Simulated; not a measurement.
# SrCl: one candidate of a structure search

The task: take a trial cell of SrCl to zero force and stress.

Computed with an electronic-structure code (DFT PBE, scalar-relativistic, plane waves, PAW, unless a step's input says otherwise).

### Step 1. The structure to begin with

Symmetry: Pm-3m, No. 221, cubic system. The conventional cell has a = 3.836 Å, b = 3.836 Å, c = 3.836 Å, α = 90.00°, β = 90.00°, γ = 90.00°. Sr (site symmetry m-3m) has 8 Cl at 3.32 Å in its first shell of neighbours. Cl (site symmetry m-3m) has 8 Sr at 3.32 Å in its first shell of neighbours.

Coordinates:

```
CELL_PARAMETERS angstrom
3.83634 0.00000 0.00000
0.00000 3.83634 0.00000
0.00000 0.00000 3.83634
ATOMIC_POSITIONS crystal
Sr 0.50000 0.50000 0.50000
Cl 0.00000 0.00000 0.00000
```

A structure generator made this guess: random cell by space group and Wyckoff sites (Pm-3m, No. 221). Its size is a rough estimate.

### Step 2. The guess as it stands, on a coarse mesh

Input file input.yaml:

```yaml
crystal:
  lattice:
    - [3.83634359, 0.0, 0.0]
    - [0.0, 3.83634359, 0.0]
    - [0.0, 0.0, 3.83634359]
  atoms:
    - { symbol: Sr, position: [0.5, 0.5, 0.5] }
    - { symbol: Cl, position: [0.0, 0.0, 0.0] }
basis:
  ecutwfc: 420
kpoints:
  mp_grid: { grid: [4, 4, 4] }
hamiltonian:
  xc: pbe
scf:
  occupations: { method: gaussian, width: 0.1 }
  lower_state_search: "off"
output:
  forces: true
  stress: true
  eigenvalues: true
```

The run is started by

```console
dft run input.yaml --threads 1 --pin off --max-ram 2560MiB --backend cpu --events-out ev --progress --plain --runs-dir out
```

Log, cut to the lines that bear on the results:

```text
[...]
SCF converged after 6 iterations
Free energy (F): -4626.294501 eV
[...]
E sigma→0 (E₀):  -4626.284412 eV
Entropy (-TS):   -0.020178 eV (-10.089 meV/atom)
Fermi energy:    9.314603 eV
[...]
--- Forces (eV/Å), atoms counted from 1 ---
  atom   1  Sr    -0.00000000    -0.00000000    -0.00000000
  atom   2  Cl    -0.00000000     0.00000000     0.00000000
[...]
--- Stress (GPa, compression-positive) ---
        0.511020      -0.000000       0.000000
       -0.000000       0.511020       0.000000
        0.000000       0.000000       0.511020
  P = ⅓ Tr σ = 0.5110 GPa (5.110 kbar)
--- Band table (eV; the first three rows and the last of 10) ---
  k-point 0: bands = ["-27.9476", "-9.8477", "-9.8477", "-9.8477", "-8.8581", "3.5163", "3.5163", "3.5163", "7.5671", "8.6211", "8.6211", "13.1012", "13.1012"]
[...]
```

Run time: 0.46 s. Hardware: 1 thread of Intel Xeon 6975P-C (Granite Rapids), shared host; peak memory 0.34 GiB.

Read-out: pressure 0.5 GPa, largest force 0.00 eV/Å, gap on this mesh none (metal). A cheap, loose relaxation comes first.

### Step 3. Coarse relaxation

Edit input.yaml of step 2 so:

```diff
@@ -21 +21,6 @@
   eigenvalues: true
+relax:
+  adjacent_minimum: "off"
+  f_tol: 0.04
+  max_steps: 70
+  cell: { stress_tol: 0.4 }
```

The run is started by

```console
dft run input.yaml --threads 1 --pin off --max-ram 2560MiB --backend cpu --events-out ev --progress --plain --runs-dir out
```

Log, cut to the lines that bear on the results:

```text
Warning: RAYON_NUM_THREADS=1 ignored (pool sized by the plan → 1); use --threads N
[...]
Pseudopotentials: kind: paw
Pseudopotential: Sr, paw, valence charge 10, recommended cutoff 420 eV (normal), Sr.paw
Pseudopotential: Cl, paw, valence charge 7, recommended cutoff 420 eV (normal), Cl.paw
Functional definition: PBE
[...]
Crystal: 2 atoms, lattice volume = 56.462 Å³
Basis set: ecut = 420 eV, 1141 PW (Γ), exchange–correlation on 54×54×54 points (8 copies of the dense FFT grid, shifted against one another)
Bands: 13, of which v1, the nominal top of the filled ones, is band 9 counted from 1 (8 counted from 0)
Symmetry: 48 space group operations
Space group: Pm-3m (ITA 221), of the structure as read, at distance tolerance 3.8e-5 Å
k-points: 10 of 64
[...]
SCF iter   1: F=—  HF=-4626.292569 eV  |F-HF|=—  |Δ(HF+E_count)|=         —  Δρ=1.78e-3  dr2=2.16e-3  ethr=1.77e-3  ⟨swp⟩=8.9  Hψ=950  notcnv=0
[...]
--- Stress (GPa, compression-positive) ---
        0.331427      -0.000000       0.000000
       -0.000000       0.331427      -0.000000
        0.000000      -0.000000       0.331427
  P = ⅓ Tr σ = 0.3314 GPa (3.314 kbar)
--- Band table (eV; the first three rows and the last of 10) ---
  k-point 0: bands = ["-28.1074", "-10.0087", "-10.0087", "-10.0087", "-8.9379", "3.4154", "3.4154", "3.4154", "7.3988", "8.5130", "8.5130", "12.9363", "12.9363"]
[...]
--- Relaxed structure (2 steps of the walk, 2 accepted, 1 SCFs on fresh bases) ---
  F+E_penalty+E_count = -4626.29630120 eV   max|allowed force component| = 8.152e-30 eV/Å   (the final SCF, on the basis selected at the relaxed cell)
  cell:  # Å, volume = 57.1502 Å³
    - [3.8518784664029058, -4.012354050806741e-36, 9.62964972193618e-35]
    - [6.018531076210112e-35, 3.8518784664029058, 0.0]
    - [0.0, 0.0, 3.8518784664029058]
  atoms:
    - { symbol: Sr, position: [0.5000000000000001, 0.5000000000000001, 0.5000000000000001] }
    - { symbol: Cl, position: [-3.137639231219179e-36, 1.307349679674658e-37, 2.614699359349316e-37] }
```

Wall time 1.3 s (1 thread of Intel Xeon 6975P-C (Granite Rapids), shared host); peak memory 0.35 GiB.

Step by step:

| step | E - E(step 1) (eV/cell) | largest force component (eV/Å) | pressure (GPa) | volume (Å³) |
| --- | --- | --- | --- | --- |
| 1 | 0.0000 | 0.0000 | 0.51 | 56.46 |
| 2 | -0.0018 | 0.0000 | 0.33 | 57.15 |
| 3 | -0.0018 | 0.0000 | 0.33 | 57.15 |

Step 1 is the start. Step 3 repeats the geometry before it on a plane-wave basis chosen anew for that cell, so its energy need not be comparable with the rows above.

|  | before | after | change |
| --- | --- | --- | --- |
| a (Å) | 3.836 | 3.852 | +0.4 % |
| b (Å) | 3.836 | 3.852 | +0.4 % |
| c (Å) | 3.836 | 3.852 | +0.4 % |
| volume (Å³/atom) | 28.23 | 28.58 | +1.2 % |
| shortest distance (Å) | 3.322 | 3.336 | +0.4 % |
| space group (0.01 Å) | Pm-3m | Pm-3m | same |

The run keeps the 48 symmetry operations of the start, so it could not have lowered the symmetry.

### Step 4. Relaxation on the finer mesh

The end of the coarse run is made exact in the group found at a tolerance of 0.06 Å and reduced to its primitive cell.

Input file input.yaml:

```yaml
crystal:
  lattice:
    - [3.8518784664, 0.0, 0.0]
    - [0.0, 3.8518784664, 0.0]
    - [0.0, 0.0, 3.8518784664]
  atoms:
    - { symbol: Sr, position: [0.5, 0.5, 0.5] }
    - { symbol: Cl, position: [0.0, 0.0, 0.0] }
basis:
  ecutwfc: 420
kpoints:
  mp_grid: { grid: [14, 14, 14] }
hamiltonian:
  xc: pbe
scf:
  occupations: { method: gaussian, width: 0.1 }
output:
  forces: true
  stress: true
  eigenvalues: true
relax:
  adjacent_minimum: "off"
  f_tol: 0.01
  max_steps: 80
  cell: { stress_tol: 0.05 }
```

The run is started by

```console
dft run input.yaml --threads 1 --pin off --max-ram 2560MiB --backend cpu --events-out ev --progress --plain --runs-dir out
```

Log, cut to the lines that bear on the results:

```text
Warning: RAYON_NUM_THREADS=1 ignored (pool sized by the plan → 1); use --threads N
[...]
[... 4 set-up lines as earlier in the session ...]
[...]
Crystal: 2 atoms, lattice volume = 57.150 Å³
Basis set: ecut = 420 eV, 1141 PW (Γ), exchange–correlation on 54×54×54 points (8 copies of the dense FFT grid, shifted against one another)
Bands: 13, of which v1, the nominal top of the filled ones, is band 9 counted from 1 (8 counted from 0)
[... 1 set-up line as earlier in the session ...]
Space group: Pm-3m (ITA 221), of the structure as read, at distance tolerance 3.9e-5 Å
k-points: 120 of 2744
[...]
SCF iter   1: F=—  HF=-4626.276337 eV  |F-HF|=—  |Δ(HF+E_count)|=         —  Δρ=1.83e-3  dr2=2.11e-3  ethr=1.77e-3  ⟨swp⟩=9.4  Hψ=11924  notcnv=0
[...]
--- Stress (GPa, compression-positive) ---
       -0.008994      -0.000000      -0.000000
       -0.000000      -0.008994      -0.000000
       -0.000000      -0.000000      -0.008994
  P = ⅓ Tr σ = -0.0090 GPa (-0.090 kbar)
--- Band table (eV; the first three rows and the last of 120) ---
  k-point 0: bands = ["-28.4183", "-10.3203", "-10.3203", "-10.3203", "-9.0867", "3.2298", "3.2298", "3.2298", "7.0874", "8.3098", "8.3098", "12.6218", "12.6218"]
[...]
--- Relaxed structure (3 steps of the walk, 3 accepted, 1 SCFs on fresh bases) ---
  F+E_penalty+E_count = -4626.27977043 eV   max|allowed force component| = 7.231e-31 eV/Å   (the final SCF, on the basis selected at the relaxed cell)
  cell:  # Å, volume = 58.4545 Å³
    - [3.8809603255683, -2.062349982114665e-33, -1.9981523173017572e-33]
    - [5.617295671129437e-35, 3.8809603255683, 8.024708101613482e-36]
    - [-1.9981523173017572e-33, 0.0, 3.8809603255683]
  atoms:
    - { symbol: Sr, position: [0.5, 0.5, 0.5] }
    - { symbol: Cl, position: [-6.770800677879759e-36, 2.08332328443806e-36, -5.208308213520458e-37] }
```

Wall time 11 s (1 thread of Intel Xeon 6975P-C (Granite Rapids), shared host); peak memory 0.42 GiB.

The steps of the relaxation:

| step | E - E(step 1) (eV/cell) | largest force component (eV/Å) | pressure (GPa) | volume (Å³) |
| --- | --- | --- | --- | --- |
| 1 | 0.0000 | 0.0000 | 0.23 | 57.15 |
| 2 | -0.0004 | 0.0000 | 0.18 | 57.47 |
| 3 | -0.0009 | 0.0000 | -0.01 | 58.45 |
| 4 | -0.0009 | 0.0000 | -0.01 | 58.45 |

Step 1 is the start. Step 4 repeats the geometry before it on a plane-wave basis chosen anew for that cell, so its energy need not be comparable with the rows above.

|  | before | after | change |
| --- | --- | --- | --- |
| a (Å) | 3.852 | 3.881 | +0.8 % |
| b (Å) | 3.852 | 3.881 | +0.8 % |
| c (Å) | 3.852 | 3.881 | +0.8 % |
| volume (Å³/atom) | 28.58 | 29.23 | +2.3 % |
| shortest distance (Å) | 3.336 | 3.361 | +0.8 % |
| space group (0.01 Å) | Pm-3m | Pm-3m | same |

Forces and stress were held to the start's 48 operations: a distortion of lower symmetry was not tested.

### Step 5. The same system, input altered

Input file input.yaml:

```yaml
crystal:
  lattice:
    - [3.8809603256, 0.0, 0.0]
    - [0.0, 3.8809603256, 0.0]
    - [0.0, 0.0, 3.8809603256]
  atoms:
    - { symbol: Sr, position: [0.5, 0.5, 0.5] }
    - { symbol: Cl, position: [0.0, 0.0, 0.0] }
basis:
  ecutwfc: "80 eV"
kpoints:
  mp_grid: { grid: [14, 14, 14] }
hamiltonian:
  xc: pbe
scf:
  occupations: { method: gaussian, width: 0.1 }
  max_iter: 50
output:
  forces: true
  eigenvalues: true
  stress: true
```

The run is started by

```console
dft run input.yaml --threads 1 --pin off --max-ram 2560MiB --backend cpu --events-out ev --progress --plain --runs-dir out
```

Log, cut to the lines that bear on the results:

```text
Warning: basis.ecutwfc = 80 eV is below the records' recommended 420 eV, and the density's cutoff is lower with it unless basis.ecutrho_ratio is high enough to keep the records' density cutoff: compare with a run at a higher cutoff
Warning: RAYON_NUM_THREADS=1 ignored (pool sized by the plan → 1); use --threads N
[...]
[... 4 set-up lines as earlier in the session ...]
[...]
Crystal: 2 atoms, lattice volume = 58.454 Å³
Basis set: ecut = 80 eV, 93 PW (Γ), exchange–correlation on 24×24×24 points (8 copies of the dense FFT grid, shifted against one another)
Bands: 13, of which v1, the nominal top of the filled ones, is band 9 counted from 1 (8 counted from 0)
[... 2 set-up lines as earlier in the session ...]
k-points: 120 of 2744
[...]
SCF iter   1: F=—  HF=-4592.455431 eV  |F-HF|=—  |Δ(HF+E_count)|=         —  Δρ=1.63e-1  dr2=1.26e1  ethr=1.77e-3  ⟨swp⟩=4.7  Hψ=8608  notcnv=0
[...]
SCF iter   8: F=-4587.201617 eV  HF=-4587.201617 eV  |F-HF|=8.33e-10  |Δ(HF+E_count)|=   1.02e-7  Δρ=1.45e-6  dr2=9.06e-10  ethr=5.88e-10  ⟨swp⟩=4.1  Hψ=4659  notcnv=0
[...]
SCF converged after 8 iterations
Free energy (F): -4587.201617 eV
[...]
E sigma→0 (E₀):  -4587.197068 eV
Entropy (-TS):   -0.009098 eV (-4.549 meV/atom)
Fermi energy:    9.760217 eV
[...]
--- Forces (eV/Å), atoms counted from 1 ---
  atom   1  Sr     0.00000000     0.00000000    -0.00000000
  atom   2  Cl    -0.00000000    -0.00000000    -0.00000000
[...]
--- Stress (GPa, compression-positive) ---
       -6.585290       0.000000       0.000000
        0.000000      -6.585290       0.000000
        0.000000       0.000000      -6.585290
  P = ⅓ Tr σ = -6.5853 GPa (-65.853 kbar)
--- Band table (eV; the first three rows and the last of 120) ---
  k-point 0: bands = ["-34.1427", "-10.8562", "-10.4957", "-10.4957", "-10.4957", "4.0524", "4.0524", "4.0524", "6.8905", "9.4805", "9.4805", "13.8944", "13.8944"]
[...]
```

Run time: 0.66 s. Hardware: 1 thread of Intel Xeon 6975P-C (Granite Rapids), shared host; peak memory 0.31 GiB.

### Step 6. Can this result be trusted?

The run converged and reported no error, with warnings (cutoff below recommended). Its log warns: «basis.ecutwfc = 80 eV is below the records' recommended 420 eV ...»

In the input, basis.ecutwfc is 80 eV. The cutoff lies far under what these potentials need. The potentials' recommended cutoff is 420 eV.

To undo it: set basis.ecutwfc to 420.

| run | ending | energy change | pressure (GPa) | gap (eV) | force (eV/Å) | cycles | time |
| --- | --- | --- | --- | --- | --- | --- | --- |
| step 4 | converged | 0 | 0.0 | 0.00 | 0.00 | - | 11 s |
| altered | converged | +19.54 eV/atom | -6.6 | 0.00 | 0.00 | 8 | 0.66 s |

Changing the cutoff moves the energy by +19.54 eV/atom, and the pressure goes from 0.0 to -6.6 GPa. The lower cutoff gives the higher energy: the smaller basis describes the state less well. The log warns that the cutoff is under what these potentials recommend, so the shift is basis error.

### Step 7. Summary of results

| quantity | value |
| --- | --- |
| symmetry at the end (tolerance 0.05 Å) | space group Pm-3m (No. 221) |
| conventional cell | a = 3.881 Å, b = 3.881 Å, c = 3.881 Å, α = 90.00°, β = 90.00°, γ = 90.00° |
| volume | 29.23 Å³/atom |
| energy over the elements (uncorrected; H, N, O, F and Cl as molecules) | -1.30 eV/atom |
| gap on the mesh | none (metal) |

The space group Pm-3m (No. 221) is kept, and the volume per atom grows by 3.5 % from the first guess. It lies below the elements, which doesn't yet make it stable: competing phases were not computed in this session. No finished test with a distortion of lower symmetry is shown, so the end may be a saddle point. The final runs have no spin polarisation, so a magnetic state may lie lower.
